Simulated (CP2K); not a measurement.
# C3H7BO (SMILES CB1COC1): PM3

What is the vertical electron affinity of C3H7BO at PM3? 

The results are computed with CP2K 2026.2.

2 further runs of the same task are left out: 2 set aside as unsound or not needed.

## (1) The system as given

C3H7BO has 12 atoms, charge 0, and is taken as a singlet. As SMILES, `CB1COC1`. Geometry: relaxed at GFN2-xTB.

Bond lengths: C1–B2 1.561 Å, B2–C3 1.579 Å, C3–O4 1.442 Å, B2–C5 1.579 Å, O4–C5 1.442 Å, C1–H6 1.088 Å, C1–H7 1.091 Å, C1–H8 1.087 Å, C3–H9 1.095 Å, C3–H10 1.095 Å, C5–H11 1.096 Å, C5–H12 1.095 Å. Some angles: C1–B2–C3 137.4°, C1–B2–C5 137.5°, C3–B2–C5 85.0°, B2–C3–O4 89.7°, C3–O4–C5 95.5°, B2–C5–O4 89.8°, B2–C1–H6 113.1°, B2–C1–H7 108.6°, B2–C1–H8 113.2°, B2–C3–H9 118.6°.

## (2) Energy and forces at PM3

Input file calc.inp:

```
&GLOBAL
  PROJECT calc
  RUN_TYPE ENERGY_FORCE
  PRINT_LEVEL MEDIUM
&END GLOBAL

&FORCE_EVAL
  METHOD QUICKSTEP
  &DFT
    &QS
      METHOD PM3
      EPS_DEFAULT 1.0E-10
      &SE
        &COULOMB
          CUTOFF [angstrom] 50
          RC_RANGE [angstrom] 0
        &END COULOMB
        &EXCHANGE
          CUTOFF [angstrom] 50
          RC_RANGE [angstrom] 0
        &END EXCHANGE
      &END SE
    &END QS
    # no periodic images
    &POISSON
      PERIODIC NONE
      POISSON_SOLVER ANALYTIC
    &END POISSON
    &SCF
      SCF_GUESS ATOMIC
      EPS_SCF 1.0E-06
      MAX_SCF 80
      ADDED_MOS 8
      &DIAGONALIZATION
        ALGORITHM STANDARD
      &END DIAGONALIZATION
      &MIXING
        METHOD DIRECT_P_MIXING
        ALPHA 0.4
      &END MIXING
    &END SCF
    # extra output
    &PRINT
      &MOMENTS
        PERIODIC F
        REFERENCE COM
        MAX_MOMENT 1
      &END MOMENTS
      &MO ON
        ENERGIES T
        OCCUPATION_NUMBERS T
        NDIGITS 6
        &EACH
          QS_SCF 0
        &END EACH
        ADD_LAST NUMERIC
      &END MO
      &HIRSHFELD OFF
      &END HIRSHFELD
    &END PRINT
  &END DFT
  # structure
  &SUBSYS
    &CELL
      ABC 20.3 19.8 19.3
      PERIODIC NONE
    &END CELL
    &COORD
      C      8.888795    11.137400     9.532770
      B     10.200075    10.294950     9.610800
      C     11.653725    10.457760    10.205910
      O     12.011575     9.168860     9.667030
      C     10.719785     8.899840     9.085220
      H      8.764435    11.813690    10.375540
      H      8.928945    11.760140     8.638330
      H      7.993205    10.527380     9.444110
      H     11.777455    10.463350    11.294360
      H     12.306795    11.237740     9.800020
      H     10.292135     7.986310     9.512670
      H     10.812405     8.740770     8.005640
    &END COORD
  &END SUBSYS
  # extra output
  &PRINT
    &FORCES ON
    &END FORCES
  &END PRINT
&END FORCE_EVAL
```

The run is started by

```
$ OMP_NUM_THREADS=1 cp2k.psmp calc.inp > calc.out
```

Output, shortened:

```text
CP2K| version string:                                       CP2K version 2026.2
[...]
 GLOBAL| Method name                                                        CP2K
[...]
 GLOBAL| Run type                                                   ENERGY_FORCE
[...]
                             - Atoms:                                         12
[...]
                             - Spherical basis functions:                     27
[...]
 Number of electrons:                                                         28
[...]
     1 P_Mix/Diag. 0.40E+00    0.0     0.81615207       -22.2123890552 -2.22E+01
[...]
    17 DIIS/Diag.  0.18E-06    0.0     0.00000038       -29.9495897893 -7.88E-12
  *** SCF run converged in    17 steps ***
  Core-core repulsion energy [eV]:                           2014.83127799762292
  Core Hamiltonian energy [eV]:                             -1254.34347971977581
  Two-electron integral energy [eV]:                        -3150.91516476176366
  Electronic energy [eV]:                                   -2829.80106210065787
  Total energy [eV]:                                         -814.96978410303484
  Atomic reference energy [eV]:                               813.16923667834465
  Heat of formation [kcal/mol]:                               -41.52161330042038
[...]
 SE_DIPOLE| Moment [Debye]          1.57184436      -1.01547267       0.10134006
 SE_DIPOLE| Derivative [a.u.]       0.00000000       0.00000000       0.00000000
 ENERGY| Total FORCE_EVAL ( QS ) energy [hartree]            -29.949589789300148
 FORCES| Atomic forces [hartree/bohr]
 FORCES|   Atom     x               y               z               |f|
 FORCES|      1  1.02144390E-02 -3.93711631E-03 -2.64843755E-03   1.12627648E-02
 FORCES|      2 -7.47551696E-03  4.82830665E-03 -3.15268098E-04   8.90479045E-03
 FORCES|      3  7.04376751E-03  1.34142176E-03  3.54193789E-03   7.99746191E-03
 FORCES|      4 -6.41348274E-03  4.04725748E-03 -1.82755231E-04   7.58593788E-03
 FORCES|      5  1.96592361E-03 -7.53241699E-03 -2.68405375E-03   8.23445845E-03
 FORCES|      6  1.48117091E-03 -2.48149567E-04  4.68369672E-03   4.91858317E-03
 FORCES|      7  2.66075310E-03  1.00641711E-03 -3.48771550E-03   4.50073792E-03
 FORCES|      8 -1.34911195E-03 -4.74591770E-03  1.62079148E-03   5.19334217E-03
 FORCES|      9 -3.70271804E-03 -1.28140016E-03  1.37202718E-03   4.15145346E-03
 FORCES|     10 -1.96881611E-03  1.11454350E-03 -3.58422772E-03   4.23852951E-03
 FORCES|     11 -2.10422576E-03  1.39622622E-03  3.33642554E-03   4.18436962E-03
 FORCES|     12 -3.52182542E-04  4.01082801E-03 -1.65242096E-03   4.35215681E-03
 FORCES| Sum    -5.55111512E-16 -5.41233725E-16 -3.19189120E-16
[...]
```

Run time: 0.28 s. Hardware: 1 thread of Arm Neoverse V1, shared host.

## (3) The doublet anion

Input file molecule.inp:

```
&global
   project_name molecule
   run_type ENERGY_FORCE
   print_level MEDIUM
&end

&force_eval
   method QUICKSTEP
   &dft
      charge -1
      multiplicity 2
      lsd T
      &qs
         method PM3
         eps_default 1.0E-10
         &se
            &coulomb
               cutoff [angstrom] 50
               rc_range [angstrom] 0
            &end
            &exchange
               cutoff [angstrom] 50
               rc_range [angstrom] 0
            &end
         &end
      &end
      # cluster boundary conditions
      &poisson
         periodic NONE
         poisson_solver ANALYTIC
      &end
      &scf
         scf_guess ATOMIC
         eps_scf 1.0E-06
         max_scf 80
         added_mos 4
         &diagonalization
            algorithm STANDARD
         &end
         &mixing
            method DIRECT_P_MIXING
            alpha 0.4
         &end
      &end
      &print
         &moments
            periodic F
            reference COM
            max_moment 1
         &end
         &mo ON
            energies T
            occupation_numbers T
            ndigits 6
            &each
               qs_scf 0
            &end
            add_last NUMERIC
         &end
         &hirshfeld OFF
         &end
      &end
   &end
   &subsys
      # box in angstrom
      &cell
         abc 20.3 19.8 19.3
         periodic NONE
      &end
      &coord
         C      8.888795    11.137400     9.532770
         B     10.200075    10.294950     9.610800
         C     11.653725    10.457760    10.205910
         O     12.011575     9.168860     9.667030
         C     10.719785     8.899840     9.085220
         H      8.764435    11.813690    10.375540
         H      8.928945    11.760140     8.638330
         H      7.993205    10.527380     9.444110
         H     11.777455    10.463350    11.294360
         H     12.306795    11.237740     9.800020
         H     10.292135     7.986310     9.512670
         H     10.812405     8.740770     8.005640
      &end
   &end
   # extra output
   &print
      &forces ON
      &end
   &end
&end
```

The run is started by

```
$ OMP_NUM_THREADS=1 cp2k.psmp -i molecule.inp -o molecule.out
```

Output, shortened:

```text
CP2K| version string:                                       CP2K version 2026.2
[...]
 GLOBAL| Method name                                                        CP2K
[...]
 GLOBAL| Run type                                                   ENERGY_FORCE
[...]
                             - Atoms:                                         12
[...]
                             - Spherical basis functions:                     27
[...]
 Number of electrons:                                                         15
[...]
     1 P_Mix/Diag. 0.40E+00    0.0     0.40807509       -22.3883553420 -2.24E+01
[...]
    22 DIIS/Diag.  0.14E-06    0.0     0.00000042       -29.9600969227 -1.98E-12
  *** SCF run converged in    22 steps ***
  Core-core repulsion energy [eV]:                           2014.83127799762292
  Core Hamiltonian energy [eV]:                             -1270.17735662473683
  Two-electron integral energy [eV]:                        -3119.81923823398620
  Electronic energy [eV]:                                   -2830.08697574172947
  Total energy [eV]:                                         -815.25569774410690
  Atomic reference energy [eV]:                               813.16923667834465
  Heat of formation [kcal/mol]:                               -48.11493901854301
[...]
 SE_DIPOLE| Moment [Debye]         -0.71632762       0.41507436       0.01840611
 SE_DIPOLE| Derivative [a.u.]       0.00000000       0.00000000       0.00000000
 ENERGY| Total FORCE_EVAL ( QS ) energy [hartree]            -29.960096922733101
[...]
```

Run time: 0.3 s. Hardware: 1 thread of Arm Neoverse V1, shared host.

## (4) Summary of results

At PM3:

```
                                                 quantity           value
                             singlet C3H7BO: total energy    -29.94959 Eh
                            singlet C3H7BO: dipole moment          1.87 D
                              singlet C3H7BO: HOMO energy       -10.54 eV
                              singlet C3H7BO: LUMO energy         0.12 eV
                            singlet C3H7BO: HOMO–LUMO gap        10.66 eV
singlet C3H7BO: heat of formation at this unrelaxed shape  -41.5 kcal/mol
                 singlet C3H7BO: largest force on an atom      0.579 eV/Å
                              doublet anion: total energy    -29.96010 Eh
        doublet anion: HOMO energy (highest over α and β)        -0.68 eV
         doublet anion: LUMO energy (lowest over α and β)         4.54 eV
 doublet anion: heat of formation at this unrelaxed shape  -48.1 kcal/mol
                  doublet anion: largest force on an atom      0.620 eV/Å
        vertical electron affinity (to the doublet anion)        0.286 eV
```

What this shows: At fixed nuclei the extra electron is bound by 0.29 eV (6.6 kcal/mol). The largest force (singlet C3H7BO) is 0.58 eV/Å: the shape isn't a stationary point for this species at this level. A minimal valence basis can't be trusted even for the sign of an electron affinity.
